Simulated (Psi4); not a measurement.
**SiClOF2 (SMILES [O][Si](F)(F)Cl): UDSD-PBEP86/def2-SVP (density fitting for correlation)**

What is the vertical doublet–quartet gap of SiClOF2 at UDSD-PBEP86/def2-SVP (density fitting for correlation)? Input form: a QCSchema input.

Program for the calculation: Psi4 1.11.

5 further runs of the same task are left out: 4 that didn't finish, 1 set aside as unsound or not needed.

**1. The structure to begin with**

The species is SiClOF2 (5 atoms), meant as a doublet with charge 0. As SMILES, `[O][Si](F)(F)Cl`. The coordinates come from a PBE0-D4/def2-TZVP relaxation.

Bond lengths: O1–Si2 1.641 Å, Si2–F3 1.569 Å, Si2–F4 1.569 Å, Si2–Cl5 2.005 Å. Angles: O1–Si2–F3 112.3°, O1–Si2–F4 112.3°, O1–Si2–Cl5 102.8°, F3–Si2–F4 106.3°, F3–Si2–Cl5 111.7°, F4–Si2–Cl5 111.7°.

**2. The energy at UDSD-PBEP86/def2-SVP (density fitting for correlation)**

Input file input.json:

```json
{
 "schema_name": "qcschema_input",
 "schema_version": 1,
 "molecule": {
  "schema_name": "qcschema_molecule",
  "schema_version": 2,
  "symbols": ["O", "Si", "F", "F", "Cl"],
  "geometry": [-0.32711159, 0.09202966, 3.06589166, 0.13417055, -0.17423275, 0.01058247, -0.70789141, -2.82192802, -1.02555437, 2.98897981, 0.14059562, -0.72546586, -1.99385003, 2.62426267, -1.40368857],
  "molecular_charge": 0,
  "molecular_multiplicity": 2,
  "fix_symmetry": "c1",
  "fix_com": true,
  "fix_orientation": true
 },
 "driver": "energy",
 "model": {
  "method": "dsd-pbep86",
  "basis": "def2-SVP"
 },
 "keywords": {
  "reference": "uks",
  "puream": true,
  "e_convergence": 1e-09,
  "d_convergence": 1e-08,
  "scf_type": "pk",
  "dft_radial_points": 99,
  "dft_spherical_points": 590,
  "num_frozen_docc": 13,
  "maxiter": 100
 }
}
```

The run is started by

```
$ psi4 --qcschema input.json -n 1 --memory 2200MB
```

stdout:

```text
[...]
  Running in c1 symmetry.
[...]
  Nuclear repulsion =  309.297036903644539
[...]
  Multiplicity = 2
[...]
  Nalpha       = 29
  Nbeta        = 28
[...]
    Number of basis functions: 78
[...]
   @UKS iter   1: -1022.46239078388976   -4.58658e-01   9.40701e-03 DIIS/ADIIS
[...]
   @UKS iter  17: -1022.81789439328111   -5.11591e-12   8.27658e-09 DIIS
[...]
   @S^2 Observed:                7.539588642E-01
[...]
    Orbital Energies [Eh]
    ---------------------
    Alpha Occupied:
       1A   -103.681185     2A    -67.996438     3A    -25.768348
       4A    -25.768286     5A    -20.165128     6A    -10.219766
       7A     -7.791552     8A     -7.787585     9A     -7.787008
      10A     -5.990789    11A     -4.186982    12A     -4.186865
      13A     -4.185977    14A     -1.494841    15A     -1.471453
      16A     -1.276587    17A     -1.055720    18A     -0.750629
      19A     -0.687803    20A     -0.669168    21A     -0.662880
      22A     -0.631913    23A     -0.626725    24A     -0.609538
      25A     -0.591159    26A     -0.537571    27A     -0.534678
      28A     -0.467001    29A     -0.466758
    Alpha Virtual:
[...]
  @UKS Final Energy: -1022.81789439328111
   => Energetics <=
    Nuclear Repulsion Energy =            309.2970369036445391
    One-Electron Energy =               -2033.0996248793217092
    Two-Electron Energy =                 723.3425654766463140
    DFT Exchange-Correlation Energy =     -22.3578718942502590
    Empirical Dispersion Energy =           0.0000000000000000
    VV10 Nonlocal Energy =                  0.0000000000000000
    Total Energy =                      -1022.8178943932811080
[...]
 Multipole Moments:
 ------------------------------------------------------------------------------------
     Multipole            Electronic (a.u.)      Nuclear  (a.u.)        Total (a.u.)
 ------------------------------------------------------------------------------------
 L = 1.  Multiply by 2.5417464519 to convert [e a0] to [Debye]
 Dipole X            :         14.0440773          -14.1041599           -0.0600826
 Dipole Y            :        -18.6908732           18.7774526            0.0865793
 Dipole Z            :         14.8374593          -14.9465999           -0.1091406
 Magnitude           :                                                    0.1517154
[...]
```

The result, in JSON:

```text
{
 "driver": "energy",
 "model": {
  "method": "dsd-pbep86",
  "basis": "def2-SVP"
 },
 "success": true,
 "return_result": -1023.1942718922485,
 "properties": {
  "calcinfo_nbasis": 78,
  "calcinfo_nmo": 78,
  "calcinfo_nalpha": 29,
  "calcinfo_nbeta": 28,
  "calcinfo_natom": 5,
  "nuclear_repulsion_energy": 309.29703690364454,
  "return_energy": -1023.1942718922485,
  "scf_one_electron_energy": -2033.0996248793217,
  "scf_two_electron_energy": 723.3425654766463,
  "scf_xc_energy": -22.35787189425026,
  "scf_dipole_moment": [-0.06008258993041338, 0.08657932686075043, -0.1091406341012835],
  "scf_total_energy": -1022.8178943932811,
  "scf_iterations": 17
 }
}
```

Wall time 18 s (1 thread of AMD EPYC 7R43 (Zen 3), shared host); peak memory 0.74 GiB.

**3. The quartet at the same level**

Input file clf2osi.json:

```json
{
 "schema_name": "qcschema_input",
 "schema_version": 1,
 "molecule": {
  "schema_name": "qcschema_molecule",
  "schema_version": 2,
  "symbols": ["O", "Si", "F", "F", "Cl"],
  "geometry": [-0.32711159, 0.09202966, 3.06589166, 0.13417055, -0.17423275, 0.01058247, -0.70789141, -2.82192802, -1.02555437, 2.98897981, 0.14059562, -0.72546586, -1.99385003, 2.62426267, -1.40368857],
  "molecular_charge": 0,
  "molecular_multiplicity": 4,
  "fix_symmetry": "c1"
 },
 "driver": "energy",
 "model": {
  "method": "dsd-pbep86",
  "basis": "def2-SVP"
 },
 "keywords": {
  "reference": "uks",
  "puream": true,
  "e_convergence": 1e-09,
  "d_convergence": 1e-08,
  "scf_type": "pk",
  "dft_radial_points": 99,
  "dft_spherical_points": 590,
  "num_frozen_docc": 13,
  "maxiter": 100
 }
}
```

The run is started by

```
$ psi4 --qcschema clf2osi.json -n 1 --memory 2200MB
```

stdout:

```text
[...]
  Running in c1 symmetry.
[...]
  Nuclear repulsion =  309.297036903644539
[...]
  Multiplicity = 4
[...]
  Nalpha       = 30
  Nbeta        = 27
[...]
    Number of basis functions: 78
[...]
   @UKS iter   1: -1021.87056392360159    1.33168e-01   1.14076e-02 DIIS/ADIIS
[...]
   @UKS iter  26: -1022.47066791059910   -6.48015e-12   5.99441e-09 DIIS
[...]
   @S^2 Observed:                3.761718207E+00
[...]
    Orbital Energies [Eh]
    ---------------------
    Alpha Occupied:
       1A   -103.673707     2A    -67.962016     3A    -25.732958
       4A    -25.732891     5A    -20.386989     6A    -10.213582
       7A     -7.786382     8A     -7.781191     9A     -7.779937
      10A     -5.966272    11A     -4.160929    12A     -4.156824
      13A     -4.155989    14A     -1.508195    15A     -1.463280
      16A     -1.445121    17A     -1.059763    18A     -0.826244
      19A     -0.823222    20A     -0.816752    21A     -0.707280
      22A     -0.658531    23A     -0.629157    24A     -0.619949
      25A     -0.593581    26A     -0.574355    27A     -0.549299
      28A     -0.472286    29A     -0.463765    30A     -0.106075
    Alpha Virtual:
[...]
  @UKS Final Energy: -1022.47066791059910
   => Energetics <=
    Nuclear Repulsion Energy =            309.2970369036445391
    One-Electron Energy =               -2032.4430266094266244
    Two-Electron Energy =                 723.0192484777925301
    DFT Exchange-Correlation Energy =     -22.3439266826095313
    Empirical Dispersion Energy =           0.0000000000000000
    VV10 Nonlocal Energy =                  0.0000000000000000
    Total Energy =                      -1022.4706679105991043
[...]
 Multipole Moments:
 ------------------------------------------------------------------------------------
     Multipole            Electronic (a.u.)      Nuclear  (a.u.)        Total (a.u.)
 ------------------------------------------------------------------------------------
 L = 1.  Multiply by 2.5417464519 to convert [e a0] to [Debye]
 Dipole X            :          0.0544034           -0.5221094           -0.4677060
 Dipole Y            :         -0.0482372            0.5355367            0.4872995
 Dipole Z            :         -0.1900344            1.1473129            0.9572785
 Magnitude           :                                                    1.1715767
[...]
```

The result, in JSON:

```text
{
 "driver": "energy",
 "model": {
  "method": "dsd-pbep86",
  "basis": "def2-SVP"
 },
 "success": true,
 "return_result": -1022.840445743745,
 "properties": {
  "calcinfo_nbasis": 78,
  "calcinfo_nmo": 78,
  "calcinfo_nalpha": 30,
  "calcinfo_nbeta": 27,
  "calcinfo_natom": 5,
  "nuclear_repulsion_energy": 309.29703690364454,
  "return_energy": -1022.840445743745,
  "scf_one_electron_energy": -2032.4430266094266,
  "scf_two_electron_energy": 723.0192484777925,
  "scf_xc_energy": -22.34392668260953,
  "scf_dipole_moment": [-0.46770600919097494, 0.4872995352368569, 0.9572785007366997],
  "scf_total_energy": -1022.4706679105991,
  "scf_iterations": 26
 }
}
```

Run time: 26 s. Hardware: 1 thread of AMD EPYC 7R43 (Zen 3), shared host; peak memory 0.75 GiB.

**4. What came out**

At UDSD-PBEP86/def2-SVP (density fitting for correlation), 13 core orbitals frozen:

| quantity | value |
| --- | --- |
| doublet: total energy | -1023.19427 Eh |
| doublet: HOMO energy (SCF part's orbitals) (highest over α and β) | -12.62 eV |
| doublet: LUMO energy (SCF part's orbitals) (lowest over α and β) | -1.82 eV |
| doublet: ⟨S²⟩ | 0.754 |
| quartet: total energy | -1022.84045 Eh |
| quartet: HOMO energy (SCF part's orbitals) (highest over α and β) | -2.89 eV |
| quartet: ⟨S²⟩ | 3.762 |
| vertical energy of the quartet above the doublet | 9.628 eV |

**Reading.** At this shape the quartet lies 9.63 eV (929 kJ/mol) above the doublet.
